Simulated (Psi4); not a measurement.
# UMN15/6-31G(d) (spherical functions, sweep point 4) run of CH4As (SMILES C[AsH])

What is the vertical doublet–quartet gap of CH4As at UMN15/6-31G* (spherical functions, sweep point 4)? 

The calculation is run with Psi4 1.11.

## 1. Starting point

CH4As: 6 atoms, total charge 0, spin state doublet. As SMILES, `C[AsH]`. The coordinates come from a PBE0-D4/def2-TZVP relaxation.

Bond lengths: C1–As2 1.967 Å, C1–H3 1.091 Å, C1–H4 1.090 Å, C1–H5 1.091 Å, As2–H6 1.530 Å. Angles: C1–As2–H6 94.2°, As2–C1–H3 110.3°, As2–C1–H4 109.1°, As2–C1–H5 110.4°, H3–C1–H4 109.2°, H3–C1–H5 108.6°, H4–C1–H5 109.2°.

## 2. A single-point energy at UMN15/6-31G(d) (spherical functions, sweep point 4)

Input file ch4as.py:

```python
import psi4

psi4.set_memory(1600000000)
psi4.set_num_threads(1)
psi4.set_output_file('ch4as.out', False)

mol = psi4.geometry("""
0 2
C      0.022300    -0.363400    -0.429300
As     0.319400     0.121300     1.453800
H     -1.034100    -0.264500    -0.684500
H      0.333200    -1.396000    -0.584800
H      0.601600     0.288500    -1.085200
H     -0.200200     1.550100     1.283800
symmetry c1
""")

options = {'basis': '6-31G*', 'reference': 'uks', 'puream': True, 'scf_type': 'pk', 'dft_radial_points': 99, 'dft_spherical_points': 590, 'maxiter': 150}
psi4.set_options(options)

e_tot, wfn = psi4.energy('mn15', return_wfn=True)
print('E =', round(e_tot, 9))
for k, v in sorted(psi4.core.scalar_variables().items()):
    print(f'{k:45s} {v:18.10f}')
```

Launch:

```console
$ python ch4as.py
```

ch4as.out:

```text
[...]
  Running in c1 symmetry.
[...]
  Nuclear repulsion =   96.581979189143951
[...]
  Multiplicity = 2
[...]
  Nalpha       = 22
  Nbeta        = 21
[...]
    Number of basis functions: 54
[...]
   @UKS iter   1: -2275.18230250768829   -2.45026e+00   4.78286e-02 DIIS/ADIIS
[...]
   @UKS iter   9: -2276.31786937743527   -1.71563e-08   6.46615e-07 DIIS
[...]
   @S^2 Observed:                7.544817526E-01
[...]
    Orbital Energies [Eh]
    ---------------------
    Alpha Occupied:
       1A   -423.090576     2A    -52.668036     3A    -47.733419
       4A    -47.733368     5A    -47.731570     6A    -10.048366
       7A     -6.659810     8A     -4.960697     9A     -4.959335
      10A     -4.954994    11A     -1.675804    12A     -1.675295
      13A     -1.672298    14A     -1.671921    15A     -1.670457
      16A     -0.760424    17A     -0.611870    18A     -0.457902
      19A     -0.454561    20A     -0.372502    21A     -0.310277
      22A     -0.248274
    Alpha Virtual:
      23A      0.056194    24A      0.108992    25A      0.155514
[...]
  @UKS Final Energy: -2276.31786937743527
   => Energetics <=
    Nuclear Repulsion Energy =             96.5819791891439507
    One-Electron Energy =               -3359.2004916557684737
    Two-Electron Energy =                1037.7973629724908733
    DFT Exchange-Correlation Energy =     -51.4967198833021271
    Empirical Dispersion Energy =           0.0000000000000000
    VV10 Nonlocal Energy =                  0.0000000000000000
    Total Energy =                      -2276.3178693774352723
[...]
 Multipole Moments:
 ------------------------------------------------------------------------------------
     Multipole            Electronic (a.u.)      Nuclear  (a.u.)        Total (a.u.)
 ------------------------------------------------------------------------------------
 L = 1.  Multiply by 2.5417464519 to convert [e a0] to [Debye]
 Dipole X            :          1.6219472           -1.7437053           -0.1217581
 Dipole Y            :          0.6249644           -0.6030935            0.0218709
 Dipole Z            :          7.5064060           -7.9750900           -0.4686840
 Magnitude           :                                                    0.4847351
[...]
```

The script printed:

```text
E = -2276.317869377
CURRENT ENERGY                                  -2276.3178693774
CURRENT REFERENCE ENERGY                        -2276.3178693774
DD SOLVATION ENERGY                                 0.0000000000
DFT FUNCTIONAL TOTAL ENERGY                     -2276.3178693774
DFT TOTAL ENERGY                                -2276.3178693774
DFT VV10 ENERGY                                     0.0000000000
DFT XC ENERGY                                     -51.4967198833
GRID ELECTRONS ALPHA                               22.0000005707
GRID ELECTRONS BETA                                21.0000006556
GRID ELECTRONS TOTAL                               43.0000012263
NUCLEAR REPULSION ENERGY                           96.5819791891
ONE-ELECTRON ENERGY                             -3359.2004916558
PCM POLARIZATION ENERGY                             0.0000000000
PE ENERGY                                           0.0000000000
SCF ITERATION ENERGY                            -2276.3178693774
SCF ITERATIONS                                      9.0000000000
SCF TOTAL ENERGY                                -2276.3178693774
TWO-ELECTRON ENERGY                              1037.7973629725
XC GRID RADIAL POINTS                              99.0000000000
XC GRID SPHERICAL POINTS                          590.0000000000
XC GRID TOTAL POINTS                           333561.0000000000
```

Wall time 41 s (1 thread of AMD EPYC 7R43 (Zen 3), shared host); peak memory 1.3 GiB.

## 3. The quartet at the same level

Input file job.py:

```python
import psi4

psi4.set_memory('1600 MB')
psi4.set_num_threads(1)
psi4.set_output_file('run.log', False)

geom = psi4.geometry("""
0 4
C      0.022300    -0.363400    -0.429300
As     0.319400     0.121300     1.453800
H     -1.034100    -0.264500    -0.684500
H      0.333200    -1.396000    -0.584800
H      0.601600     0.288500    -1.085200
H     -0.200200     1.550100     1.283800
symmetry c1
""")

psi4.set_options({
    'basis': '6-31G*',
    'reference': 'uks',
    'puream': True,
    'scf_type': 'pk',
    'dft_radial_points': 99,
    'dft_spherical_points': 590,
    'maxiter': 150,
})

e, wfn = psi4.energy("MN15", return_wfn=True)
print(f'total energy {e:.8f} hartree = {e * 27.211386:.5f} eV')
for k, v in sorted(psi4.core.scalar_variables().items()):
    print(f'{k:45s} {v:18.10f}')
```

Launch:

```console
$ python job.py
```

run.log:

```text
[...]
  Running in c1 symmetry.
[...]
  Nuclear repulsion =   96.581979189143951
[...]
  Multiplicity = 4
[...]
  Nalpha       = 23
  Nbeta        = 20
[...]
    Number of basis functions: 54
[...]
   @UKS iter   1: -2274.89080894010885   -2.15876e+00   4.80809e-02 ADIIS/DIIS
[...]
   @UKS iter  12: -2276.09688556703304   -5.36147e-09   2.81392e-07 DIIS
[...]
   @S^2 Observed:                3.752485704E+00
[...]
    Orbital Energies [Eh]
    ---------------------
    Alpha Occupied:
       1A   -423.128714     2A    -52.705166     3A    -47.770561
       4A    -47.770075     5A    -47.766838     6A    -10.049885
       7A     -6.697021     8A     -4.999718     9A     -4.998942
      10A     -4.989916    11A     -1.715901    12A     -1.715408
      13A     -1.710738    14A     -1.707934    15A     -1.706914
      16A     -0.783011    17A     -0.647243    18A     -0.473042
      19A     -0.469853    20A     -0.400468    21A     -0.373161
      22A     -0.280562    23A     -0.079607
    Alpha Virtual:
      24A      0.084615    25A      0.139184    26A      0.178432
[...]
  @UKS Final Energy: -2276.09688556703304
   => Energetics <=
    Nuclear Repulsion Energy =             96.5819791891439507
    One-Electron Energy =               -3357.7556062499497784
    Two-Electron Energy =                1036.5647770093860345
    DFT Exchange-Correlation Energy =     -51.4880355156129994
    Empirical Dispersion Energy =           0.0000000000000000
    VV10 Nonlocal Energy =                  0.0000000000000000
    Total Energy =                      -2276.0968855670325866
[...]
 Multipole Moments:
 ------------------------------------------------------------------------------------
     Multipole            Electronic (a.u.)      Nuclear  (a.u.)        Total (a.u.)
 ------------------------------------------------------------------------------------
 L = 1.  Multiply by 2.5417464519 to convert [e a0] to [Debye]
 Dipole X            :          1.6295945           -1.7437053           -0.1141108
 Dipole Y            :          0.5861431           -0.6030935           -0.0169504
 Dipole Z            :          7.4849389           -7.9750900           -0.4901511
 Magnitude           :                                                    0.5035442
[...]
```

Standard output:

```text
total energy -2276.09688557 hartree = -61935.75093 eV
CURRENT ENERGY                                  -2276.0968855670
CURRENT REFERENCE ENERGY                        -2276.0968855670
DD SOLVATION ENERGY                                 0.0000000000
DFT FUNCTIONAL TOTAL ENERGY                     -2276.0968855670
DFT TOTAL ENERGY                                -2276.0968855670
DFT VV10 ENERGY                                     0.0000000000
DFT XC ENERGY                                     -51.4880355156
GRID ELECTRONS ALPHA                               23.0000002806
GRID ELECTRONS BETA                                20.0000004354
GRID ELECTRONS TOTAL                               43.0000007159
NUCLEAR REPULSION ENERGY                           96.5819791891
ONE-ELECTRON ENERGY                             -3357.7556062499
PCM POLARIZATION ENERGY                             0.0000000000
PE ENERGY                                           0.0000000000
SCF ITERATION ENERGY                            -2276.0968855670
SCF ITERATIONS                                     12.0000000000
SCF TOTAL ENERGY                                -2276.0968855670
TWO-ELECTRON ENERGY                              1036.5647770094
XC GRID RADIAL POINTS                              99.0000000000
XC GRID SPHERICAL POINTS                          590.0000000000
XC GRID TOTAL POINTS                           333561.0000000000
```

It took 56 s on 1 thread of AMD EPYC 7R43 (Zen 3), shared host; peak memory 1.3 GiB.

## 4. Summary of results

Level: UMN15/6-31G* (spherical functions, sweep point 4).

| quantity | value |
| --- | --- |
| doublet: total energy | -2276.31787 Eh |
| doublet: dipole moment | 1.23 D |
| doublet: HOMO energy (highest over α and β) | -6.76 eV |
| doublet: LUMO energy (lowest over α and β) | -1.77 eV |
| doublet: ⟨S²⟩ | 0.754 |
| quartet: total energy | -2276.09689 Eh |
| quartet: dipole moment | 1.28 D |
| quartet: HOMO energy (highest over α and β) | -2.17 eV |
| quartet: ⟨S²⟩ | 3.752 |
| vertical energy of the quartet above the doublet | 6.013 eV |

In words: At this shape the quartet lies 6.01 eV (139 kcal/mol) above the doublet.
